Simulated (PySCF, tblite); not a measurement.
# C5H6O2: protonation, NMR shifts, electronic excitations

What do calculations give for the protonation, NMR shifts, electronic excitations of C5H6O2 (`O=C(O)[C@]12C[C@H]1C2`)?

Computed with tblite 0.8.0 and PySCF 2.14.0 and routines of our own; the level stands in each step. Atoms count from 0.

## 1. The starting structure

13 atoms, charge 0, multiplicity 1; geometry from: start built from the parent or by distance geometry.

## 2. Geometry optimisation with GFN2-xTB

Job settings and geometry (Å):

```
{"job": {"kind": "relax", "xc": "GFN2-xTB", "basis": "xTB"}, "charge": 0, "multiplicity": 1}
O      1.446700     1.101100    -1.314100
C      1.246600     0.144300    -0.614500
O      2.127000    -0.914800    -0.586200
C      0.140300    -0.018900     0.323000
C     -0.890000    -1.109900     0.322000
C     -1.286700     0.244900    -0.180900
C     -0.690100     1.046800     0.932100
H      2.802400    -0.642400    -1.239300
H     -1.285200    -1.471300     1.249400
H     -0.788400    -1.900400    -0.418300
H     -1.311200     0.552100    -1.212100
H     -0.428800     2.066100     0.740700
H     -1.091200     0.903300     1.962800
```

Command:

```
OMP_NUM_THREADS=1 python redox_run.py task.json out
```

One launch serves the whole session: the jobs run in the order shown.

The program printed:

```text
step      E/eV     max force
  0    -593.79436    1.425
  1    -593.86306    0.805
  2    -593.88697    0.640
  3    -593.90993    0.525
  4    -593.94224    0.397
  5    -593.95758    0.408
  6    -593.97696    0.434
  7    -593.99016    0.439
  8    -594.00406    0.440
  9    -594.01583    0.451
 10    -594.03090    0.385
 11    -594.04838    0.393
 12    -594.06524    0.380
 13    -594.07696    0.220
 14    -594.08608    0.291
 15    -594.09507    0.261
 16    -594.10540    0.365
 17    -594.11447    0.356
 18    -594.12166    0.236
 19    -594.12685    0.281
 20    -594.13180    0.206
 21    -594.13550    0.154
 22    -594.13771    0.121
 23    -594.13946    0.129
 24    -594.14122    0.097
 25    -594.14239    0.088
 26    -594.14335    0.104
 27    -594.14434    0.099
 28    -594.14620    0.131
 29    -594.14799    0.134
 30    -594.15006    0.121
 31    -594.15185    0.124
 32    -594.15363    0.113
 33    -594.15534    0.118
 34    -594.15715    0.111
 35    -594.15913    0.117
 36    -594.16116    0.135
 37    -594.16303    0.102
 38    -594.16468    0.105
 39    -594.16603    0.119
 40    -594.16685    0.215
 41    -594.16827    0.092
 42    -594.16936    0.102
 43    -594.17019    0.082
 44    -594.17092    0.076
 45    -594.17195    0.080
 46    -594.17293    0.078
 47    -594.17358    0.051
 48    -594.17389    0.042
 49    -594.17410    0.035
 50    -594.17431    0.035
 51    -594.17450    0.037
 52    -594.17462    0.028
 53    -594.17468    0.020
 54    -594.17472    0.018
 55    -594.17475    0.018
 56    -594.17479    0.015
 57    -594.17482    0.016
 58    -594.17486    0.017
 59    -594.17489    0.016
 60    -594.17492    0.015
 61    -594.17494    0.015
 62    -594.17496    0.014
 63    -594.17501    0.018
 64    -594.17506    0.022
 65    -594.17510    0.016
 66    -594.17512    0.009
```

Step by step: (not every step is listed)

| step | energy from step 0 (eV) | largest force (eV/Å) |
| --- | --- | --- |
| 0 | 0.0000 | 1.4248 |
| 1 | -0.0687 | 0.8048 |
| 2 | -0.0926 | 0.6402 |
| 3 | -0.1156 | 0.5251 |
| 4 | -0.1479 | 0.3971 |
| 5 | -0.1632 | 0.4076 |
| 6 | -0.1826 | 0.4336 |
| 7 | -0.1958 | 0.4392 |
| 8 | -0.2097 | 0.4405 |
| 13 | -0.2826 | 0.2202 |
| 18 | -0.3273 | 0.2357 |
| 23 | -0.3451 | 0.1288 |
| 28 | -0.3518 | 0.1308 |
| 33 | -0.3610 | 0.1181 |
| 38 | -0.3703 | 0.1046 |
| 43 | -0.3758 | 0.0817 |
| 48 | -0.3795 | 0.0421 |
| 53 | -0.3803 | 0.0197 |
| 58 | -0.3805 | 0.0169 |
| 61 | -0.3806 | 0.0150 |
| 62 | -0.3806 | 0.0136 |
| 63 | -0.3807 | 0.0181 |
| 64 | -0.3807 | 0.0216 |
| 65 | -0.3807 | 0.0156 |
| 66 | -0.3808 | 0.0092 |

Distances of close pairs at the start and the end, largest changes first:

| bond | before (Å) | after (Å) | change (Å) |
| --- | --- | --- | --- |
| C6–H12 | 1.115 | 1.083 | -0.032 |
| C1–O2 | 1.378 | 1.350 | -0.028 |
| C3–C5 | 1.536 | 1.512 | -0.024 |
| C3–C6 | 1.482 | 1.505 | +0.023 |
| C1–C3 | 1.459 | 1.446 | -0.013 |
| C4–H8 | 1.071 | 1.084 | +0.013 |
| C6–H11 | 1.070 | 1.082 | +0.012 |
| C4–C5 | 1.499 | 1.488 | -0.011 |

The end geometry stands in the next job.

## 3. Harmonic vibrations with GFN2-xTB

Job settings and geometry (Å):

```
{"job": {"kind": "ir", "xc": "GFN2-xTB", "basis": "xTB"}, "charge": 0, "multiplicity": 1}
O      1.993961     1.242476    -0.616368
C      1.389905     0.205970    -0.480720
O      1.843681    -0.963874    -0.978649
C      0.141457     0.050738     0.231913
C     -0.812564    -1.105663     0.356705
C     -1.295230     0.176321    -0.223296
C     -0.772242     1.085897     0.829860
H      2.687077    -0.815147    -1.432443
H     -1.134873    -1.379039     1.354574
H     -0.673437    -1.947175    -0.309091
H     -1.691426     0.394315    -1.192527
H     -0.594597     2.121109     0.570229
H     -1.090488     0.935046     1.854356
```

The program printed:

```text
mode    cm-1     km/mol
  1      78.8      2.00
  2     170.7      1.52
  3     184.7      0.36
  4     407.4      6.93
  5     473.9     16.31
  6     519.5     16.21
  7     581.3    112.49
  8     691.3     66.13
  9     711.7     59.03
 10     806.4      4.98
 11     893.5      0.16
 12     897.7      4.50
 13     911.1     65.68
 14     932.1      0.23
 15    1013.9      9.69
 16    1067.6     36.23
 17    1075.6      0.01
 18    1089.4     98.51
 19    1109.2    111.54
 20    1124.3    129.02
 21    1159.4     12.67
 22    1234.1    106.20
 23    1302.6      0.35
 24    1437.3     58.03
 25    1457.2      0.64
 26    1530.9     52.59
 27    1761.7    573.54
 28    3032.6     22.49
 29    3036.5     36.04
 30    3078.9     23.77
 31    3081.0     10.67
 32    3174.6     15.04
 33    3466.6     42.26
ZPE 260.148  H(298)-E 279.604  G(298)-E 180.507 kJ/mol  S 332.37 J/(mol K)
```

Which atoms move in the most intense modes:

| cm⁻¹ | km/mol | atoms |
| --- | --- | --- |
| 581 | 112.5 | H7 77 % |
| 691 | 66.1 | C1 48 %, H7 14 %, O0 12 %, O2 12 % |
| 911 | 65.7 | H9 18 %, C3 16 %, H11 16 % |
| 1089 | 98.5 | H12 23 %, H8 23 %, O2 11 % |
| 1109 | 111.5 | H10 15 %, H9 15 %, O2 13 %, H12 12 % |
| 1124 | 129.0 | H10 22 %, C3 16 %, H11 13 %, C1 10 % |
| 1234 | 106.2 | C1 32 %, H7 21 %, C5 18 % |
| 1762 | 573.5 | C1 62 %, O0 33 % |

## 4. Single point (C₅H₆O₂): PBE0-D3(BJ)/def2-TZVP

Geometry: GFN2-xTB.

The job, as its differences from that of step 3:

```diff
@@ -1,2 +1,2 @@
-{"job": {"kind": "ir", "xc": "GFN2-xTB", "basis": "xTB"}, "charge": 0, "multiplicity": 1}
+{"job": {"kind": "sp", "xc": "PBE0", "basis": "def2-TZVP", "d3": "d3bj", "grid": 2}, "charge": 0, "multiplicity": 1}
 O      1.993961     1.242476    -0.616368
```

The program printed:

```text
coarse grid: 11328 points
cycle   1  E = -344.1419356825  dE =  1.499e+00  |g| = 9.316e-01  |ddm| = 2.913e+00
cycle   2  E = -343.7982864504  dE =  3.436e-01  |g| = 1.659e+00  |ddm| = 3.057e+00
cycle   3  E = -344.2858409857  dE = -4.876e-01  |g| = 2.969e-01  |ddm| = 2.289e+00
cycle   4  E = -344.3017157982  dE = -1.587e-02  |g| = 7.917e-02  |ddm| = 3.248e-01
cycle   5  E = -344.3026625562  dE = -9.468e-04  |g| = 2.267e-02  |ddm| = 8.778e-02
cycle   6  E = -344.3027742447  dE = -1.117e-04  |g| = 5.796e-03  |ddm| = 3.377e-02
cycle   7  E = -344.3027808973  dE = -6.653e-06  |g| = 1.671e-03  |ddm| = 6.787e-03
final grid: 110688 points
cycle   8  E = -344.2900048981  dE = -5.718e-05  |g| = 1.220e-02  |ddm| = 8.576e-02
cycle   9  E = -344.2899509455  dE =  5.395e-05  |g| = 2.076e-02  |ddm| = 2.582e-02
cycle  10  E = -344.2900329153  dE = -8.197e-05  |g| = 2.834e-03  |ddm| = 1.782e-02
cycle  11  E = -344.2900343888  dE = -1.474e-06  |g| = 4.714e-04  |ddm| = 2.820e-03
cycle  12  E = -344.2900344209  dE = -3.216e-08  |g| = 1.957e-04  |ddm| = 5.056e-04
cycle  13  E = -344.2900344284  dE = -7.430e-09  |g| = 3.695e-05  |ddm| = 1.850e-04
converged SCF energy = -344.2900344284
```

Run time: 23 s. Hardware: 1 thread of Arm Neoverse N1, shared host; peak memory 0.72 GiB.

## 5. Optimising the geometry with GFN2-xTB

This step treats C₅H₇O₂+, `OC(=[OH+])[C@]12C[C@H]1C2`.

Job settings and geometry (Å):

```
{"job": {"kind": "relax", "xc": "GFN2-xTB", "basis": "xTB"}, "charge": 1, "multiplicity": 1}
O      2.010200     1.236400    -0.621600
C      1.379200     0.214600    -0.503700
O      1.861100    -0.971500    -0.975500
C      0.139000     0.065400     0.211300
C     -0.815800    -1.109500     0.368000
C     -1.306200     0.174600    -0.232100
C     -0.771800     1.091700     0.818900
H      2.698500    -0.806100    -1.427400
H     -1.125900    -1.385900     1.353300
H     -0.682800    -1.949900    -0.303800
H     -1.698300     0.390300    -1.199400
H     -0.603000     2.114400     0.570100
H     -1.101700     0.937400     1.871000
H      2.083100     1.765600     0.210100
```

The program printed:

```text
step      E/eV     max force
  0    -595.31724    8.400
  1    -595.62664    3.764
  2    -595.81441    1.409
  3    -595.85906    0.868
  4    -595.88456    0.791
  5    -595.95296    0.537
  6    -595.97574    0.502
  7    -596.01586    0.585
  8    -596.04086    0.425
  9    -596.05434    0.294
 10    -596.05952    0.232
 11    -596.06212    0.246
 12    -596.06412    0.128
 13    -596.06536    0.074
 14    -596.06601    0.080
 15    -596.06678    0.080
 16    -596.06742    0.070
 17    -596.06814    0.056
 18    -596.06866    0.052
 19    -596.06898    0.040
 20    -596.06920    0.039
 21    -596.06939    0.030
 22    -596.06954    0.029
 23    -596.06966    0.025
 24    -596.06979    0.032
 25    -596.06995    0.038
 26    -596.07012    0.030
 27    -596.07027    0.031
 28    -596.07044    0.034
 29    -596.07066    0.039
 30    -596.07092    0.043
 31    -596.07115    0.035
 32    -596.07130    0.035
 33    -596.07141    0.032
 34    -596.07152    0.030
 35    -596.07163    0.033
 36    -596.07173    0.032
 37    -596.07182    0.031
 38    -596.07192    0.027
 39    -596.07201    0.025
 40    -596.07206    0.013
 41    -596.07208    0.014
 42    -596.07210    0.014
 43    -596.07212    0.014
 44    -596.07215    0.017
 45    -596.07218    0.016
 46    -596.07220    0.011
 47    -596.07222    0.013
 48    -596.07224    0.015
 49    -596.07226    0.013
 50    -596.07227    0.010
 51    -596.07229    0.010
```

Along the way: (not every step is listed)

| step | energy from step 0 (eV) | largest force (eV/Å) |
| --- | --- | --- |
| 0 | 0.0000 | 8.3998 |
| 1 | -0.3094 | 3.7636 |
| 2 | -0.4972 | 1.4088 |
| 3 | -0.5418 | 0.8676 |
| 4 | -0.5673 | 0.7912 |
| 5 | -0.6357 | 0.5375 |
| 6 | -0.6585 | 0.5019 |
| 7 | -0.6986 | 0.5845 |
| 8 | -0.7236 | 0.4255 |
| 11 | -0.7449 | 0.2457 |
| 14 | -0.7488 | 0.0803 |
| 17 | -0.7509 | 0.0557 |
| 20 | -0.7520 | 0.0394 |
| 23 | -0.7524 | 0.0251 |
| 26 | -0.7529 | 0.0298 |
| 29 | -0.7534 | 0.0392 |
| 32 | -0.7541 | 0.0352 |
| 35 | -0.7544 | 0.0326 |
| 38 | -0.7547 | 0.0273 |
| 41 | -0.7548 | 0.0145 |
| 44 | -0.7549 | 0.0171 |
| 46 | -0.7550 | 0.0110 |
| 47 | -0.7550 | 0.0130 |
| 48 | -0.7550 | 0.0146 |
| 49 | -0.7550 | 0.0131 |
| 50 | -0.7550 | 0.0105 |
| 51 | -0.7550 | 0.0102 |

Distances of close pairs at the start and the end, largest changes first:

| bond | before (Å) | after (Å) | change (Å) |
| --- | --- | --- | --- |
| O0–C1 | 1.207 | 1.307 | +0.101 |
| C1–O2 | 1.364 | 1.292 | -0.072 |
| C1–C3 | 1.439 | 1.395 | -0.044 |
| C3–C5 | 1.516 | 1.551 | +0.036 |
| C4–C5 | 1.500 | 1.467 | -0.033 |
| C6–H12 | 1.113 | 1.083 | -0.030 |
| C3–C6 | 1.501 | 1.519 | +0.018 |
| O0–H13 | 0.988 | 0.971 | -0.018 |

The end geometry stands in the next job.

## 6. Infrared spectrum with GFN2-xTB

Job settings and geometry (Å):

```
{"job": {"kind": "ir", "xc": "GFN2-xTB", "basis": "xTB"}, "charge": 1, "multiplicity": 1}
O      2.166142     1.153594    -0.435046
C      1.388633     0.102490    -0.442678
O      1.848011    -0.950409    -1.034754
C      0.169351     0.034351     0.231636
C     -0.842581    -1.108116     0.327320
C     -1.316609     0.181150    -0.188562
C     -0.746216     1.090425     0.825205
H      2.741588    -0.830348    -1.409380
H     -1.096199    -1.397032     1.339705
H     -0.764304    -1.940078    -0.360013
H     -1.686285     0.417406    -1.168554
H     -0.619974     2.132858     0.557561
H     -1.013010     0.942791     1.864875
H      1.837005     1.938469     0.031840
```

The program printed:

```text
mode    cm-1     km/mol
  1     107.8      3.59
  2     173.3      2.65
  3     184.8      1.83
  4     402.4      8.26
  5     470.1     15.26
  6     490.3     10.46
  7     552.4    102.60
  8     608.3    103.83
  9     655.7    162.83
 10     690.3    115.59
 11     783.6     20.56
 12     885.5      5.38
 13     890.8     10.61
 14     909.7     21.45
 15     922.3     79.63
 16     967.2      5.38
 17    1047.7     28.34
 18    1070.6    102.97
 19    1086.0     18.85
 20    1096.0    125.29
 21    1106.0     10.86
 22    1111.3     81.24
 23    1171.0     26.60
 24    1306.1      1.30
 25    1324.5    184.78
 26    1428.8    346.31
 27    1438.8     60.96
 28    1455.2    110.07
 29    1592.9    694.92
 30    3054.9      0.80
 31    3057.7      1.69
 32    3068.9      2.44
 33    3091.2      0.12
 34    3140.4      3.90
 35    3348.5    257.35
 36    3419.1    112.19
ZPE 287.763  H(298)-E 307.777  G(298)-E 207.869 kJ/mol  S 335.09 J/(mol K)
```

Which atoms move in the most intense modes:

| cm⁻¹ | km/mol | atoms |
| --- | --- | --- |
| 656 | 162.8 | H7 36 %, C1 29 %, O2 13 %, O0 11 % |
| 690 | 115.6 | C1 26 %, O0 13 %, O2 11 %, C3 11 % |
| 1096 | 125.3 | H7 40 %, H11 11 %, O0 11 % |
| 1324 | 184.8 | C1 20 %, C3 16 %, C5 15 % |
| 1429 | 346.3 | C1 48 %, O2 14 % |
| 1593 | 694.9 | C3 43 %, C1 37 % |
| 3348 | 257.4 | H7 94 % |
| 3419 | 112.2 | H13 94 % |

## 7. Single point (C5H7O2+, OC(=[OH+])[C@]12C[C@H]1C2, multiplicity 1): PBE0-D3(BJ)/def2-TZVP

Geometry: GFN2-xTB.

The job, as its differences from that of step 6:

```diff
@@ -1,2 +1,2 @@
-{"job": {"kind": "ir", "xc": "GFN2-xTB", "basis": "xTB"}, "charge": 1, "multiplicity": 1}
+{"job": {"kind": "sp", "xc": "PBE0", "basis": "def2-TZVP", "d3": "d3bj", "grid": 2}, "charge": 1, "multiplicity": 1}
 O      2.166142     1.153594    -0.435046
```

The program printed:

```text
coarse grid: 11944 points
cycle   1  E = -344.5278283393  dE =  1.788e+00  |g| = 7.725e-01  |ddm| = 2.953e+00
cycle   2  E = -344.3963503635  dE =  1.315e-01  |g| = 1.170e+00  |ddm| = 1.437e+00
cycle   3  E = -344.6359307872  dE = -2.396e-01  |g| = 8.743e-02  |ddm| = 7.850e-01
cycle   4  E = -344.6370102761  dE = -1.079e-03  |g| = 5.256e-02  |ddm| = 1.331e-01
cycle   5  E = -344.6376351852  dE = -6.249e-04  |g| = 9.570e-03  |ddm| = 4.754e-02
cycle   6  E = -344.6376529417  dE = -1.776e-05  |g| = 3.945e-03  |ddm| = 1.334e-02
cycle   7  E = -344.6376565347  dE = -3.593e-06  |g| = 9.737e-04  |ddm| = 4.154e-03
final grid: 116064 points
cycle   8  E = -344.6234456422  dE = -7.171e-05  |g| = 1.113e-02  |ddm| = 9.822e-02
cycle   9  E = -344.6234095581  dE =  3.608e-05  |g| = 1.706e-02  |ddm| = 2.029e-02
cycle  10  E = -344.6234714830  dE = -6.192e-05  |g| = 1.431e-03  |ddm| = 1.346e-02
cycle  11  E = -344.6234719073  dE = -4.243e-07  |g| = 3.492e-04  |ddm| = 1.421e-03
cycle  12  E = -344.6234719276  dE = -2.027e-08  |g| = 1.807e-04  |ddm| = 4.010e-04
cycle  13  E = -344.6234719347  dE = -7.145e-09  |g| = 3.163e-05  |ddm| = 1.600e-04
converged SCF energy = -344.6234719347
```

Wall time 24 s (1 thread of Arm Neoverse N1, shared host); peak memory 0.74 GiB.

## 8. Single point (C₅H₆O₂): PBE0-D3(BJ)/def2-TZVP in water

Geometry: GFN2-xTB.

Job settings and geometry (Å):

```
{"job": {"kind": "sp", "xc": "PBE0", "basis": "def2-TZVP", "d3": "d3bj", "grid": 2, "solvent": "water"}, "charge": 0, "multiplicity": 1}
O      1.993961     1.242476    -0.616368
C      1.389905     0.205970    -0.480720
O      1.843681    -0.963874    -0.978649
C      0.141457     0.050738     0.231913
C     -0.812564    -1.105663     0.356705
C     -1.295230     0.176321    -0.223296
C     -0.772242     1.085897     0.829860
H      2.687077    -0.815147    -1.432443
H     -1.134873    -1.379039     1.354574
H     -0.673437    -1.947175    -0.309091
H     -1.691426     0.394315    -1.192527
H     -0.594597     2.121109     0.570229
H     -1.090488     0.935046     1.854356
```

The program printed:

```text
final grid: 110688 points
cycle   1  E = -344.3016366734  dE = -9.551e-04  |g| = 4.690e-02  |ddm| = 3.301e-01
cycle   2  E = -344.3007944240  dE =  8.422e-04  |g| = 8.438e-02  |ddm| = 1.404e-01
cycle   3  E = -344.3020562052  dE = -1.262e-03  |g| = 6.985e-03  |ddm| = 8.056e-02
cycle   4  E = -344.3020648585  dE = -8.653e-06  |g| = 2.682e-03  |ddm| = 8.744e-03
cycle   5  E = -344.3020663879  dE = -1.529e-06  |g| = 5.789e-04  |ddm| = 2.633e-03
cycle   6  E = -344.3020664577  dE = -6.978e-08  |g| = 2.622e-04  |ddm| = 1.045e-03
cycle   7  E = -344.3020664734  dE = -1.573e-08  |g| = 5.630e-05  |ddm| = 3.151e-04
cycle   8  E = -344.3020664740  dE = -5.699e-10  |g| = 1.908e-05  |ddm| = 6.543e-05
converged SCF energy = -344.3020664740
```

Run time: 22 s. Hardware: 1 thread of Arm Neoverse N1, shared host; peak memory 0.77 GiB.

## 9. Single point (C5H7O2+, OC(=[OH+])[C@]12C[C@H]1C2, multiplicity 1): PBE0-D3(BJ)/def2-TZVP in water

Geometry: GFN2-xTB.

Job settings and geometry (Å):

```
{"job": {"kind": "sp", "xc": "PBE0", "basis": "def2-TZVP", "d3": "d3bj", "grid": 2, "solvent": "water"}, "charge": 1, "multiplicity": 1}
O      2.166142     1.153594    -0.435046
C      1.388633     0.102490    -0.442678
O      1.848011    -0.950409    -1.034754
C      0.169351     0.034351     0.231636
C     -0.842581    -1.108116     0.327320
C     -1.316609     0.181150    -0.188562
C     -0.746216     1.090425     0.825205
H      2.741588    -0.830348    -1.409380
H     -1.096199    -1.397032     1.339705
H     -0.764304    -1.940078    -0.360013
H     -1.686285     0.417406    -1.168554
H     -0.619974     2.132858     0.557561
H     -1.013010     0.942791     1.864875
H      1.837005     1.938469     0.031840
```

The program printed:

```text
final grid: 116064 points
cycle   1  E = -344.7184951637  dE = -1.119e-03  |g| = 3.252e-02  |ddm| = 3.610e-01
cycle   2  E = -344.7182947001  dE =  2.005e-04  |g| = 4.560e-02  |ddm| = 6.039e-02
cycle   3  E = -344.7187465674  dE = -4.519e-04  |g| = 4.691e-03  |ddm| = 3.160e-02
cycle   4  E = -344.7187504883  dE = -3.921e-06  |g| = 1.403e-03  |ddm| = 4.042e-03
cycle   5  E = -344.7187508408  dE = -3.525e-07  |g| = 6.338e-04  |ddm| = 1.598e-03
cycle   6  E = -344.7187509165  dE = -7.577e-08  |g| = 1.998e-04  |ddm| = 6.658e-04
cycle   7  E = -344.7187509239  dE = -7.367e-09  |g| = 4.376e-05  |ddm| = 1.472e-04
converged SCF energy = -344.7187509239
```

Wall time 22 s (1 thread of Arm Neoverse N1, shared host); peak memory 0.81 GiB.

[end of part 1 of 4]
